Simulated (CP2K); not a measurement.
**CH5F2NSi (SMILES CN[SiH](F)F): GFN2-xTB**

Aim: the vertical ionisation energy of CH5F2NSi at GFN2-xTB, from 2 runs. 

The results are computed with CP2K 2026.2.

4 further runs of the same task are left out: 4 set aside as unsound or not needed.

**1. The molecule**

CH5F2NSi has 10 atoms, charge 0, and is taken as a singlet. SMILES: `CN[SiH](F)F`. The coordinates come from a GFN2-xTB relaxation. This is one conformer, not always the lowest.

Bond lengths: C1–N2 1.447 Å, N2–Si3 1.700 Å, Si3–F4 1.596 Å, Si3–F5 1.596 Å, C1–H6 1.091 Å, C1–H7 1.087 Å, C1–H8 1.095 Å, N2–H9 1.009 Å, Si3–H10 1.445 Å. Some angles: C1–N2–Si3 125.2°, N2–Si3–F4 107.6°, N2–Si3–F5 105.6°, F4–Si3–F5 105.8°, C1–N2–H9 112.2°, Si3–N2–H9 117.7°, N2–C1–H6 109.7°, N2–C1–H7 108.9°, N2–C1–H8 112.4°, N2–Si3–H10 122.3°.

**2. A single-point energy at GFN2-xTB**

File molecule.inp:

```
&FORCE_EVAL
    METHOD QUICKSTEP
    &DFT
        CHARGE 0
        MULTIPLICITY 1
        &QS
            METHOD XTB
            EPS_DEFAULT 1.0E-10
            &XTB
                GFN_TYPE TBLITE
                &TBLITE
                    METHOD GFN2
                &END
                CHECK_ATOMIC_CHARGES F
            &END
        &END
        &POISSON
            PERIODIC NONE
            POISSON_SOLVER ANALYTIC
        &END
        &SCF
            SCF_GUESS ATOMIC
            EPS_SCF 1.0E-07
            MAX_SCF 150
            ADDED_MOS 2
            &DIAGONALIZATION
                ALGORITHM STANDARD
            &END
            &MIXING
                METHOD DIRECT_P_MIXING
                ALPHA 0.4
            &END
        &END
        &PRINT
            &MOMENTS
                PERIODIC F
                REFERENCE COM
                MAX_MOMENT 1
            &END
            &MO ON
                ENERGIES T
                OCCUPATION_NUMBERS T
                NDIGITS 6
                &EACH
                    QS_SCF 0
                &END
                ADD_LAST NUMERIC
            &END
            &HIRSHFELD OFF
            &END
        &END
    &END
    &SUBSYS
        &CELL
            ABC [angstrom] 20.4 18.4 19.1
            PERIODIC NONE
        &END
        &COORD
            C      8.475755     9.301250     8.876165
            N      9.918165     9.194700     8.842285
            Si    10.928185     9.117400    10.208145
            F     10.636595    10.410450    11.097435
            F     12.413875     9.296780     9.652475
            H      8.125625     9.837110     7.992655
            H      8.184745     9.861780     9.761425
            H      7.986125     8.322840     8.907675
            H     10.248775     8.768340     7.989145
            H     10.922005     7.989550    11.110855
        &END
    &END
&END

&GLOBAL
    PROJECT molecule
    RUN_TYPE ENERGY
    PRINT_LEVEL MEDIUM
&END
```

Launch:

```console
OMP_NUM_THREADS=1 cp2k.psmp -i molecule.inp -o molecule.out
```

The program printed:

```text
CP2K| version string:                                       CP2K version 2026.2
 CP2K| Input file name                                              molecule.inp

 GLOBAL| Basis set file name                                           BASIS_SET
 GLOBAL| Potential file name                                           POTENTIAL
 GLOBAL| Coordinate file name                                      __STD_INPUT__
 GLOBAL| Method name                                                        CP2K
 GLOBAL| Project name                                                   molecule
 GLOBAL| Run type                                                         ENERGY
 GLOBAL| FFT library                                                       FFTW3
 GLOBAL| Diagonalization library                                       ScaLAPACK
 GLOBAL| Global print level                                               MEDIUM
 GLOBAL| Total number of message passing processes                             1
 GLOBAL| Number of threads for this process                                    1
 GLOBAL| CPU model name                                 Intel(R) Xeon(R) 6975P-C

 CELL| Volume [angstrom^3]:                                          7169.376000
 CELL| Vector a [angstrom]:      20.400     0.000     0.000   |a| =    20.400000
 CELL| Vector b [angstrom]:       0.000    18.400     0.000   |b| =    18.400000
 CELL| Vector c [angstrom]:       0.000     0.000    19.100   |c| =    19.100000
 CELL| Angle (b,c), alpha [degree]:                                    90.000000
 CELL| Angle (a,c), beta  [degree]:                                    90.000000
 CELL| Angle (a,b), gamma [degree]:                                    90.000000
 CELL| Numerically orthorhombic:                                             YES
 CELL| Periodicity                                                          NONE

 GENERATE|  Preliminary Number of Bonds generated:                             0
 GENERATE|  Achieved consistency in connectivity generation.

                  #####   #####        #     #   #     #       #
                 #     # #     #      #    ##### #     #   # #####  ####
                 #     # #           #       #   ###   #       #   #    #
                 #     #  #####     #        #   #  #  #   #   #   ######
                 #   # #       #   #         #   #   # #   #   #   #
                 #    #  #     #  #          #   #  #  # # #   #    #   #
                  #### #  #####  #           #   ###   ##  #   #     ###

                                   GFN2-xTB
                                 Version 0.0

 xTB| Parameter file                                             xTB1_parameters
 xTB| Basis expansion STO-NG                                                   6
 xTB| Basis expansion STO-NG for Hydrogen                                      4
 xTB| Repulsive pair potential accuracy                               0.1000E-09
 xTB| Repulsive enhancement factor                                      0.000000
 xTB| Halogen interaction potential                                            T
 xTB| Halogen interaction potential cutoff radius                         20.000
 xTB| Nonbonded interactions                                                   F
 xTB| vdW potential type:                                              DFTD3(BJ)
 xTB| D3 Dispersion: Parameter                                         dftd3.dat
 xTB| Huckel constants ks kp kd                        1.850     2.250     2.000
 xTB| Huckel constants ksp k2sh                                  2.080     2.850
 xTB| Mataga-Nishimoto exponent                                            2.000
 xTB| Repulsion potential exponent                                         1.500
 xTB| Coordination number scaling kcn(s) kcn(p) kc     0.006    -0.003    -0.005
 xTB| Electronegativity scaling                                           -0.007
 xTB| Halogen potential scaling kxr kx2                          1.300     0.440
 xTB| SCC mixer:                                                       AUTO
 xTB| tblite accuracy:                                                 1.000E+00
 xTB| tblite SCC mixer damping:                                            0.400
 xTB| tblite SCC mixer iterations:                                           250
 xTB| tblite SCC mixer memory:                                               250
 xTB| tblite SCC mixer solver:                                         GVD
 xTB| tblite SCC mixer omega0:                                         1.000E-02
 xTB| tblite SCC mixer min weight:                                     1.000E+00
 xTB| tblite SCC mixer max weight:                                     1.000E+05
 xTB| tblite SCC mixer weight factor:                                  1.000E-02

 ATOMIC KIND INFORMATION

  1. Atomic kind: C                                     Number of atoms:       1

     Orbital Basis Set                                                 C _STO-4G

       Number of orbital shell sets:                                           2
       Number of orbital shells:                                               2
       Number of primitive Cartesian functions:                                8
       Number of Cartesian basis functions:                                    4
       Number of spherical basis functions:                                    4
       Norm type:                                                              3

     AE Potential information for                                         Carbon
       Gaussian exponent of the core charge distribution:               3.373250
       Electronic configuration (s p d ...):                       2   2   0   0

[... 117 lines left out ...]
 POISSON| Solver                                                        ANALYTIC
 POISSON| Periodicity                                                       NONE

 Extrapolation method: initial_guess

 Number of electrons:                                                         32
 Number of occupied orbitals:                                                 16
 Number of molecular orbitals:                                                30

 Number of orbital functions:                                                 30
 Number of independent orbital functions:                                     30

 SCF WAVEFUNCTION OPTIMIZATION

  Step     Update method      Time    Convergence         Total energy    Change
  ------------------------------------------------------------------------------
     1 TBLite/Diag 0.40E+00    0.0     1.43810188       -14.8532825093 -1.49E+01
     2 TBLite/Diag 0.40E+00    0.0     1.56693689       -17.6604382478 -2.81E+00
     3 TBLite/Diag 0.40E+00    0.0     0.43219794       -18.7723631067 -1.11E+00
     4 TBLite/Diag 0.40E+00    0.0     0.12339096       -18.9181291200 -1.46E-01
     5 TBLite/Diag 0.40E+00    0.0     0.01342839       -18.9263115034 -8.18E-03
     6 TBLite/Diag 0.40E+00    0.0     0.06132171       -18.9532080212 -2.69E-02
     7 TBLite/Diag 0.40E+00    0.0     0.01213075       -18.9549601004 -1.75E-03
     8 TBLite/Diag 0.40E+00    0.0     0.01182088       -18.9556003559 -6.40E-04
     9 TBLite/Diag 0.40E+00    0.0     0.00055367       -18.9556170435 -1.67E-05
    10 TBLite/Diag 0.40E+00    0.0     0.00243690       -18.9556458163 -2.88E-05
    11 TBLite/Diag 0.40E+00    0.0     0.00041594       -18.9556463556 -5.39E-07
    12 TBLite/Diag 0.40E+00    0.0     0.00007056       -18.9556463462  9.41E-09
    13 TBLite/Diag 0.40E+00    0.0     0.00006883       -18.9556463555 -9.37E-09
    14 TBLite/Diag 0.40E+00    0.0     0.00001638       -18.9556463557 -2.08E-10
    15 TBLite/Diag 0.40E+00    0.0     0.00000388       -18.9556463558 -7.79E-11
    16 TBLite/Diag 0.40E+00    0.0     0.00000192       -18.9556463559 -3.02E-11
    17 TBLite/Diag 0.40E+00    0.0     0.00000200       -18.9556463559 -9.86E-12
    18 TBLite/Diag 0.40E+00    0.0     0.00000012       -18.9556463559 -7.11E-14
    19 TBLite/Diag 0.40E+00    0.0     0.00000005       -18.9556463559 -3.55E-15

  *** SCF run converged in    19 steps ***

  Core Hamiltonian energy:                                    -19.13693894558601
  Repulsive potential energy:                                   0.13643021075573
  Electrostatic energy:                                         0.04994385644333
  Self-consistent dispersion energy:                           -0.00508462970621
  Non-self consistent dispersion energy:                        0.00000315222620
  Correction for halogen bonding:                               0.00000000000000
  Electronic entropic energy:                                  -0.00000000000000
  Fermi energy:                                                -0.19145799578581

  Total energy:                                               -18.95564635586696
  Total energy (extrapolated to T->0):                        -18.95564635586696

 MULLIKEN POPULATION ANALYSIS

  # Atom   Element   Kind        Atomic population                    Net charge
       1     C          1                 4.035761                     -0.035761
       2     N          2                 5.291723                     -0.291723
       3     Si         3                 3.382746                      0.617254
[... 6 lines of this table left out ...]
      10     H          5                 1.042478                     -0.042478
 # Total charge                          32.000000                     -0.000000

 TB_DIPOLE| Dipole type                                             non-periodic
 TB_DIPOLE| Ref. Point [Bohr]      20.06449429      17.82177363      18.62699500
 TB_DIPOLE| Moment [a.u.]          -0.78747435      -0.71268212      -0.37672439
 TB_DIPOLE| Moment [Debye]         -2.00155996      -1.81145709      -0.95753779
 TB_DIPOLE| Derivative [a.u.]       0.00000000       0.00000000       0.00000000

 MO| EIGENVALUES AND OCCUPATION NUMBERS
 MO|
 MO|  Index      Eigenvalue [a.u.]        Eigenvalue [eV]             Occupation
 MO|      1              -0.878278             -23.899167               2.000000
 MO|      2              -0.798639             -21.732085               2.000000
 MO|      3              -0.666783             -18.144084               2.000000
[... 26 lines of this table left out ...]
 MO|     30               0.964951              26.257663               0.000000
 MO| Sum:                                                              32.000000
 MO| E(Fermi):           -0.191458 a.u.         -5.209837 eV
 MO| Band gap:            0.232721 a.u.          6.332670 eV

 ENERGY| Total FORCE_EVAL ( QS ) energy [hartree]            -18.955646355866961

 MEMORY| Estimated peak process memory [MiB]                                 189

 -------------------------------------------------------------------------------
 ----                             MULTIGRID INFO                            ----
 -------------------------------------------------------------------------------
 total grid count     :          1482              cutoff [a.u.]            1.00

 -------------------------------------------------------------------------------
 -                                                                             -
 -                                T I M I N G                                  -
 -                                                                             -
 -------------------------------------------------------------------------------
 SUBROUTINE                       CALLS  ASD         SELF TIME        TOTAL TIME
                                MAXIMUM       AVERAGE  MAXIMUM  AVERAGE  MAXIMUM
 CP2K                                 1  1.0    0.003    0.003    0.039    0.039
 qs_energies                          1  2.0    0.000    0.000    0.031    0.031
 scf_env_do_scf                       1  3.0    0.000    0.000    0.028    0.028
 scf_env_do_scf_inner_loop           19  4.0    0.003    0.003    0.028    0.028
 qs_scf_new_mos                      19  5.0    0.000    0.000    0.019    0.019
 calculate_dm_sparse                 20  6.0    0.000    0.000    0.010    0.010
 cp_dbcsr_plus_fm_fm_t               20  7.0    0.000    0.000    0.009    0.009
 dbcsr_multiply_generic              20  8.0    0.000    0.000    0.007    0.007
 copy_dbcsr_to_fm                    39  6.4    0.000    0.000    0.005    0.005
 eigensolver                         20  6.0    0.000    0.000    0.004    0.004
 qs_ks_update_qs_env                 19  5.0    0.000    0.000    0.004    0.004
 dbcsr_complete_redistribute         79  8.2    0.002    0.002    0.004    0.004
 make_m2s                            40  9.0    0.000    0.000    0.004    0.004
 rebuild_ks_matrix                   19  6.0    0.000    0.000    0.004    0.004
 build_tblite_ks_matrix              19  7.0    0.003    0.003    0.004    0.004
 -------------------------------------------------------------------------------

 -------------------------------------------------------------------------------
```

Run time: 0.92 s. Hardware: 1 thread of Intel Xeon 6975P-C (Granite Rapids), shared host; peak memory 0.19 GiB.

(Part 1 of 2 ends here.)
